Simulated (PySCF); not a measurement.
# 2-aminobenzaldehyde: a tour of settings

Which settings matter for 2-aminobenzaldehyde (`Nc1ccccc1C=O`)?

Programs: PySCF 2.14.0, with density-fitted response routines of our own. Each step states its level of theory. These are calculated values for one molecule in the gas phase, unless marked as measured. Atoms are numbered from 0 throughout.

**1. The starting structure**

16 atoms, charge 0, multiplicity 1; geometry from: GFN2-xTB.

Bonds of the start (Å): N0–C1 1.35, C1–C2 1.41, C2–C3 1.37, C3–C4 1.40, C4–C5 1.37, C5–C6 1.40, C6–C7 1.44, C7–O8 1.22, C6–C1 1.42, N0–H9 1.00, N0–H10 1.01, C2–H11 1.08, C3–H12 1.08, C4–H13 1.08, C5–H14 1.08, C7–H15 1.11.

**2. Shielding tensors: PBE0/pcSseg-1**

Job settings and geometry (Å):

```
{"job": {"kind": "nmr", "xc": "PBE0", "basis": "pcSseg-1"}, "charge": 0, "multiplicity": 1}
N     -1.173452    -1.811775    -0.002073
C     -0.244916    -0.838257    -0.007904
C      1.126528    -1.143409    -0.039013
C      2.071339    -0.147452    -0.044319
C      1.692304     1.195446    -0.016035
C      0.358202     1.518286     0.018501
C     -0.632672     0.526842     0.021994
C     -2.023369     0.913178     0.053802
O     -2.986902     0.166774     0.061432
H     -0.903540    -2.777497    -0.039227
H     -2.146952    -1.535525     0.010985
H      1.423981    -2.182309    -0.057278
H      3.119849    -0.405989    -0.069795
H      2.444679     1.968453    -0.019887
H      0.048384     2.553422     0.044705
H     -2.181062     2.008757     0.072702
```

Method: GIAO PBE0/pcSseg-1 NMR shielding, non-relativistic, gas phase.

The run is started by

```
$ OMP_NUM_THREADS=1 python probes_run.py task.json out
```

The driver reads the jobs from task.json and runs them one after another.

The log of the run:

```text
coarse grid: 14096 points
cycle   1  E = -400.2476127777  dE =  1.778e+00  |g| = 7.773e-01  |ddm| = 4.081e+00
cycle   2  E = -399.9068640563  dE =  3.407e-01  |g| = 1.528e+00  |ddm| = 2.775e+00
cycle   3  E = -400.3641305554  dE = -4.573e-01  |g| = 1.963e-01  |ddm| = 2.208e+00
cycle   4  E = -400.3726688950  dE = -8.538e-03  |g| = 5.951e-02  |ddm| = 2.698e-01
cycle   5  E = -400.3733940638  dE = -7.252e-04  |g| = 2.301e-02  |ddm| = 7.872e-02
cycle   6  E = -400.3735176915  dE = -1.236e-04  |g| = 7.071e-03  |ddm| = 2.748e-02
cycle   7  E = -400.3735307952  dE = -1.310e-05  |g| = 2.194e-03  |ddm| = 9.782e-03
cycle   8  E = -400.3735319567  dE = -1.161e-06  |g| = 4.696e-04  |ddm| = 2.673e-03
final grid: 138264 points
cycle   9  E = -400.4329299509  dE = -2.586e-05  |g| = 1.214e-02  |ddm| = 5.884e-02
cycle  10  E = -400.4328600923  dE =  6.986e-05  |g| = 2.264e-02  |ddm| = 3.306e-02
cycle  11  E = -400.4329592589  dE = -9.917e-05  |g| = 2.654e-03  |ddm| = 2.349e-02
cycle  12  E = -400.4329606701  dE = -1.411e-06  |g| = 3.376e-04  |ddm| = 2.722e-03
cycle  13  E = -400.4329606890  dE = -1.887e-08  |g| = 2.198e-04  |ddm| = 5.529e-04
cycle  14  E = -400.4329607013  dE = -1.233e-08  |g| = 3.929e-05  |ddm| = 2.509e-04
cycle  15  E = -400.4329607016  dE = -3.106e-10  |g| = 1.884e-05  |ddm| = 5.455e-05
converged SCF energy = -400.4329607016

GIAO shielding tensors (ppm)
atom      isotropic    diamagn.    paramagn.     s11        s22        s33       span
  0 N      176.769     320.479    -143.710    105.841    193.576    230.891    125.050
  1 C       30.996     248.518    -217.521    -42.084    -13.774    148.847    190.931
  2 C       68.821     254.255    -185.435    -16.684     64.175    158.971    175.654
  3 C       45.626     253.465    -207.840    -67.592     29.045    175.423    243.015
  4 C       67.830     253.491    -185.662    -31.621     58.209    176.901    208.522
  5 C       44.780     251.025    -206.244    -59.546     21.489    172.398    231.944
  6 C       66.824     264.227    -197.403      5.048     21.936    173.490    168.442
  7 C      -11.694     241.703    -253.397    -94.506    -20.959     80.382    174.888
  8 O     -256.465     401.413    -657.878   -789.149   -336.331    356.086   1145.235
  9 H       27.364      31.955      -4.591     21.205     26.229     34.658     13.453
 10 H       22.301      33.279     -10.978     11.208     22.539     33.157     21.948
 11 H       25.108      31.727      -6.620     21.675     24.988     28.659      6.984
 12 H       24.202      29.905      -5.703     21.461     24.156     26.988      5.527
 13 H       24.909      30.235      -5.326     21.826     25.994     26.905      5.079
 14 H       24.181      31.942      -7.761     22.086     23.753     26.703      4.618
 15 H       21.635      28.070      -6.435     18.373     22.258     24.274      5.901
```

Wall time 34 s (1 thread of Intel Xeon Platinum 8488C, shared host); peak memory 0.84 GiB.

The references, computed at this level on geometries of the same kind, shield at (ppm): 1H TMS 31.72, 13C TMS 186.9, 15N NH3 267.7, 17O H2O 336.1. Their shielding less the atom's gives the shift. The references are single molecules in the gas phase, so shifts against H2O, NH3, PH3, H3PO4 or CFCl3 are not on the usual liquid scales and can be off by tens of ppm. Atoms listed in one row are averaged.

```csv
atoms,environment,σ (ppm),δ (ppm),δ scaled to CDCl3
C7,aldehyde carbonyl carbon,-11.7,198.6,191.9
C1,aromatic carbon bearing nitrogen,31.0,155.9,150.3
C5,aromatic CH,44.8,142.1,136.8
C3,aromatic CH,45.6,141.3,136.0
C6,substituted aromatic carbon,66.8,120.1,115.3
C4,aromatic CH,67.8,119.1,114.3
C2,aromatic CH,68.8,118.1,113.4
H15,hydrogen on an aldehyde carbonyl carbon,21.64,10.08,9.61
H14,hydrogen on an aromatic CH,24.18,7.54,7.21
H12,hydrogen on an aromatic CH,24.20,7.52,7.19
"H9, H10",hydrogen on an aniline-type nitrogen,24.83,6.88,–
H13,hydrogen on an aromatic CH,24.91,6.81,6.52
H11,hydrogen on an aromatic CH,25.11,6.61,6.34
N0,aniline-type nitrogen,176.8,91.0,–
O8,aldehyde oxygen,-256.5,592.5,–
```

The scaled column applies a straight-line fit of computed shieldings to shifts measured in CDCl3 (root-mean-square error 0.16 ppm for H, 1.9 ppm for C).

The run also stored atomic charges by several schemes (e):

```csv
atoms,Mulliken,IAO,Hirshfeld,ESP fit
N0,-0.38,-0.47,-0.17,-0.97
C1,0.17,0.16,0.07,0.64
C2,-0.06,-0.21,-0.08,-0.43
C3,-0.05,-0.12,-0.03,-0.05
C4,-0.09,-0.20,-0.07,-0.20
C5,-0.02,-0.12,-0.04,-0.17
C6,-0.36,-0.13,-0.05,-0.29
C7,0.41,0.24,0.10,0.48
O8,-0.43,-0.44,-0.23,-0.52
```

Mayer bond orders: N0–C1 1.34, C1–C2 1.30, C2–C3 1.52, C3–C4 1.36, C4–C5 1.50, C5–C6 1.35, C6–C7 1.12, C7–O8 1.84, C6–C1 1.20.

Ring of atoms C1, C2, C3, C4, C5, C6: NICS(0) -6.8, NICS(1) -9.0, NICS(1)zz -20.5 ppm (means of both faces).

**3. Ultraviolet spectrum: PBE0/def2-SVPD**

Settings changed since step 2:

```diff
@@ -1,2 +1,2 @@
-{"job": {"kind": "nmr", "xc": "PBE0", "basis": "pcSseg-1"}, "charge": 0, "multiplicity": 1}
+{"job": {"kind": "uv", "xc": "PBE0", "basis": "def2-SVPD", "nstates": 6, "ntriplets": 2}, "charge": 0, "multiplicity": 1}
 N     -1.173452    -1.811775    -0.002073
```

With the program's defaults for keys left out, this is: TDDFT PBE0/def2-SVPD, vertical, gas phase, core orbitals frozen in the response.

The log of the run:

```text
coarse grid: 14096 points
cycle   1  E = -400.0345021865  dE =  1.689e+00  |g| = 7.452e-01  |ddm| = 1.741e+01
cycle   2  E = -399.6920674302  dE =  3.424e-01  |g| = 1.501e+00  |ddm| = 5.833e+00
cycle   3  E = -400.1471929883  dE = -4.551e-01  |g| = 1.833e-01  |ddm| = 4.249e+00
cycle   4  E = -400.1548036159  dE = -7.611e-03  |g| = 6.130e-02  |ddm| = 1.081e+00
cycle   5  E = -400.1556365392  dE = -8.329e-04  |g| = 2.171e-02  |ddm| = 3.344e-01
cycle   6  E = -400.1557486820  dE = -1.121e-04  |g| = 6.701e-03  |ddm| = 6.954e-02
cycle   7  E = -400.1557607801  dE = -1.210e-05  |g| = 2.129e-03  |ddm| = 2.677e-02
cycle   8  E = -400.1557619353  dE = -1.155e-06  |g| = 4.696e-04  |ddm| = 6.851e-03
final grid: 138264 points
cycle   9  E = -400.2140711344  dE = -3.336e-05  |g| = 1.142e-02  |ddm| = 3.334e-01
cycle  10  E = -400.2140063066  dE =  6.483e-05  |g| = 2.126e-02  |ddm| = 1.056e-01
cycle  11  E = -400.2140986229  dE = -9.232e-05  |g| = 2.552e-03  |ddm| = 5.495e-02
cycle  12  E = -400.2141000138  dE = -1.391e-06  |g| = 3.064e-04  |ddm| = 8.405e-03
cycle  13  E = -400.2141000284  dE = -1.466e-08  |g| = 2.102e-04  |ddm| = 1.471e-03
cycle  14  E = -400.2141000399  dE = -1.148e-08  |g| = 4.076e-05  |ddm| = 8.194e-04
cycle  15  E = -400.2141000403  dE = -3.510e-10  |g| = 1.998e-05  |ddm| = 1.813e-04
converged SCF energy = -400.2141000403

Static polarisability (au): isotropic 95.693, principal 52.548 107.617 126.913

Singlet excitations
state   eV       nm        f      main configurations
  1   3.8007    326.2   0.09267   H->L 0.96
  2   3.9773    311.7   0.00031   H-1->L 0.95
  3   5.1962    238.6   0.02904   H->L+1 0.56, H-2->L 0.41
  4   5.6500    219.4   0.30590   H-2->L 0.49, H->L+1 0.34, H->L+3 0.12
  5   5.9123    209.7   0.00207   H->L+2 0.95
  6   6.2094    199.7   0.00061   H-1->L+1 0.96

Triplet excitations (Tamm-Dancoff, eV): 2.8393 3.4913
```

Wall time 43 s (1 thread of Intel Xeon Platinum 8488C, shared host); peak memory 0.99 GiB.

The orbitals next to the gap, with their largest atomic shares:

```csv
orbital,eV,atoms
HOMO−3,-9.42,"N0 27 %, C4 19 %, C5 14 %"
HOMO−2,-7.72,"C3 19 %, C6 19 %, C2 18 %"
HOMO−1,-7.50,"O8 60 %, C7 15 %, H15 9 %"
HOMO,-6.24,"N0 25 %, C4 17 %, C2 12 %"
LUMO,-1.67,"C7 20 %, O8 19 %, C3 14 %"
LUMO+1,-0.12,"C1 18 %, C5 18 %, C2 15 %"
LUMO+2,0.81,"H9 16 %, C2 14 %, H11 13 %"
```

With each of the 6 states as a Gaussian band of 0.4 eV half-width at 1/e, the curve within the window shown has maxima at 326 nm (ε 3,800), 219 nm (ε 13,000) L/(mol cm). Beyond the last state computed it falls off for lack of states. The curve at chosen wavelengths:

```csv
nm,ε (L/mol/cm)
190,146
198,1402
206,5754
214,11349
221,12656
229,9378
237,5098
245,2346
253,1000
261,410
268,220
276,256
284,557
292,1140
300,1946
308,2796
315,3392
323,3739
331,3677
339,3276
347,2681
355,2038
362,1522
370,1036
378,672
386,418
```

Ground-state properties from the same run:

```csv
property,computed
dipole moment (D),2.57
polarisability (Å³),14.18
HOMO–LUMO gap (eV),4.57
−ε(HOMO) (eV),6.24
```

**4. Ultraviolet spectrum: BHandHLYP/def2-SVPD**

Settings changed since step 3:

```diff
@@ -1,2 +1,2 @@
-{"job": {"kind": "uv", "xc": "PBE0", "basis": "def2-SVPD", "nstates": 6, "ntriplets": 2}, "charge": 0, "multiplicity": 1}
+{"job": {"kind": "uv", "xc": "BHandHLYP", "basis": "def2-SVPD", "nstates": 25, "ntriplets": 5, "tda": false}, "charge": 0, "multiplicity": 1}
 N     -1.173452    -1.811775    -0.002073
```

Method: TDDFT BHandHLYP/def2-SVPD, vertical, gas phase, core orbitals frozen in the response.

The log of the run:

```text
coarse grid: 14096 points
cycle   1  E = -400.2538865078  dE =  2.032e+00  |g| = 7.423e-01  |ddm| = 1.757e+01
cycle   2  E = -400.1369250870  dE =  1.170e-01  |g| = 1.118e+00  |ddm| = 4.293e+00
cycle   3  E = -400.3777245442  dE = -2.408e-01  |g| = 9.599e-02  |ddm| = 2.568e+00
cycle   4  E = -400.3795437112  dE = -1.819e-03  |g| = 5.278e-02  |ddm| = 5.892e-01
cycle   5  E = -400.3802473473  dE = -7.036e-04  |g| = 1.005e-02  |ddm| = 2.850e-01
cycle   6  E = -400.3802730893  dE = -2.574e-05  |g| = 4.331e-03  |ddm| = 4.288e-02
cycle   7  E = -400.3802799971  dE = -6.908e-06  |g| = 1.457e-03  |ddm| = 1.829e-02
final grid: 138264 points
cycle   8  E = -400.4311520597  dE = -2.573e-05  |g| = 3.556e-03  |ddm| = 2.512e-01
cycle   9  E = -400.4311517583  dE =  3.014e-07  |g| = 4.146e-03  |ddm| = 3.035e-02
cycle  10  E = -400.4311555396  dE = -3.781e-06  |g| = 5.696e-04  |ddm| = 1.475e-02
cycle  11  E = -400.4311556124  dE = -7.275e-08  |g| = 2.691e-04  |ddm| = 2.185e-03
cycle  12  E = -400.4311556324  dE = -2.007e-08  |g| = 9.587e-05  |ddm| = 1.050e-03
cycle  13  E = -400.4311556353  dE = -2.883e-09  |g| = 2.891e-05  |ddm| = 3.627e-04
cycle  14  E = -400.4311556359  dE = -5.526e-10  |g| = 1.492e-05  |ddm| = 2.241e-04
converged SCF energy = -400.4311556359

Static polarisability (au): isotropic 93.576, principal 52.154 104.851 123.723

Singlet excitations
state   eV       nm        f      main configurations
  1   4.1441    299.2   0.11981   H->L 0.96
  2   4.3835    282.8   0.00043   H-2->L 0.85, H-2->L+5 0.10
  3   5.3569    231.4   0.01716   H->L+1 0.57, H-1->L 0.41
  4   6.0298    205.6   0.00234   H->L+2 0.84, H->L+3 0.09
  5   6.1013    203.2   0.52937   H-1->L 0.55, H->L+1 0.39
  6   6.4608    191.9   0.00150   H->L+3 0.75, H->L+2 0.11, H->L+4 0.09
  7   6.6936    185.2   0.16051   H-1->L+1 0.45, H->L+5 0.44
  8   6.7788    182.9   0.00128   H->L+4 0.80, H->L+3 0.09
  9   7.3163    169.5   0.00524   H->L+7 0.53, H->L+8 0.34
 10   7.3409    168.9   0.41266   H->L+5 0.50, H-1->L+1 0.34, H-3->L 0.10
 11   7.4964    165.4   0.02660   H->L+6 0.71, H->L+7 0.09
 12   7.5372    164.5   0.00370   H-2->L+1 0.79
 13   7.6458    162.2   0.00040   H-1->L+2 0.77, H->L+6 0.09
 14   7.7463    160.1   0.16142   H-3->L 0.79, H-1->L+1 0.16
 15   7.7971    159.0   0.00055   H->L+8 0.44, H->L+7 0.25, H-4->L 0.09
 16   7.8152    158.6   0.00254   H-4->L 0.75
 17   8.0812    153.4   0.01150   H-1->L+3 0.83
 18   8.1149    152.8   0.04273   H-2->L+2 0.40, H-2->L+4 0.32, H-2->L+3 0.13
 19   8.2081    151.1   0.00060   H-6->L 0.42, H-2->L+5 0.32, H-2->L+1 0.10
 20   8.2865    149.6   0.00130   H-1->L+4 0.54, H->L+9 0.17, H->L+10 0.08
 21   8.3183    149.0   0.01217   H-1->L+5 0.81, H-3->L+1 0.13
 22   8.3699    148.1   0.00181   H->L+9 0.57, H-1->L+4 0.23
 23   8.5480    145.0   0.00004   H-6->L 0.37, H-2->L+5 0.31
 24   8.5901    144.3   0.00002   H->L+10 0.58, H->L+9 0.12
 25   8.6840    142.8   0.12355   H-2->L+3 0.66, H-2->L+2 0.09

Triplet excitations (Tamm-Dancoff, eV): 3.0854 3.7640 3.8966 4.3556 5.6543
```

It took 73 s on 1 thread of Intel Xeon Platinum 8488C, shared host; peak memory 0.97 GiB.

Key values: HOMO -7.03 eV, LUMO -0.65 eV; lowest singlet 4.14 eV.

[end of part 1 of 2]
